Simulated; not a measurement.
**LuNi2B2C (I4/mmm): equation of state**

Computed with an electronic-structure code (DFT r²SCAN, scalar-relativistic, plane waves, PAW, unless a step's input says otherwise).

## (1) The starting structure

It takes space group I4/mmm (No. 139, tetragonal). Conventional cell: a = 3.439 Å, b = 3.439 Å, c = 10.555 Å, α = 90.00°, β = 90.00°, γ = 90.00°. Lu (site symmetry 4/mmm) is surrounded by 4 C at 2.43 Å. Ni (site symmetry -4m2) has 4 B at 2.07 Å as nearest neighbours. Around B (site symmetry 4mm) lie 1 C at 1.49 Å and 4 Ni at 2.07 Å. Around C (site symmetry 4/mmm) lie 2 B at 1.49 Å.

As a file:

```xyz
6
Lattice="-1.7194 1.7194 5.2776 1.7194 -1.7194 5.2776 1.7194 1.7194 -5.2776" Properties=species:S:1:pos:R:3 pbc="T T T"
Lu    0.0000    0.0000    0.0000
Ni    0.0000    1.7194    2.6388
Ni    1.7194    0.0000    2.6388
B     0.0000    0.0000    3.7892
B     0.0000    0.0000    6.7661
C     0.0000    0.0000    5.2776
```

An earlier run at r²SCAN left this cell at 10.401 Å³/atom and 0.00 GPa (16×16×16 mesh).

Volume factors to run: 0.980, 1.020, 0.960, 1.040.

## (2) Scaling the volume by 0.980

Contents of input.yaml:

```yaml
crystal:
  lattice:
    - [-1.7078237331, 1.7078237331, 5.2422147046]
    - [1.7078237331, -1.7078237331, 5.2422147046]
    - [1.7078237331, 1.7078237331, -5.2422147046]
  atoms:
    - { symbol: Lu, position: [0.0, 0.0, 0.0] }
    - { symbol: Ni, position: [0.75, 0.25, 0.5] }
    - { symbol: Ni, position: [0.25, 0.75, 0.5] }
    - { symbol: B, position: [0.3589839151, 0.3589839151, 0.0] }
    - { symbol: B, position: [0.6410160849, 0.6410160849, 0.0] }
    - { symbol: C, position: [0.5, 0.5, 0.0] }
basis:
  ecutwfc: 500
  ecutrho_ratio: 4
kpoints:
  mp_grid: { grid: [16, 16, 16] }
hamiltonian:
  xc: r2scan
scf:
  occupations: { method: gaussian, width: 0.05 }
output:
  forces: true
  stress: true
  eigenvalues: true
relax:
  f_tol: 0.01
  max_steps: 40
  cell: { stress_tol: 0.1, fix: [volume] }
```

On the command line:

```bash
> dft run input.yaml --threads 2 --pin off --max-ram 5120MiB --backend cpu --events-out ev --progress --plain --runs-dir out
```

What time and memory should one allow on 2 threads of Arm Neoverse V1, shared host?

About 4.3 min, with a peak of 1.2 GiB.
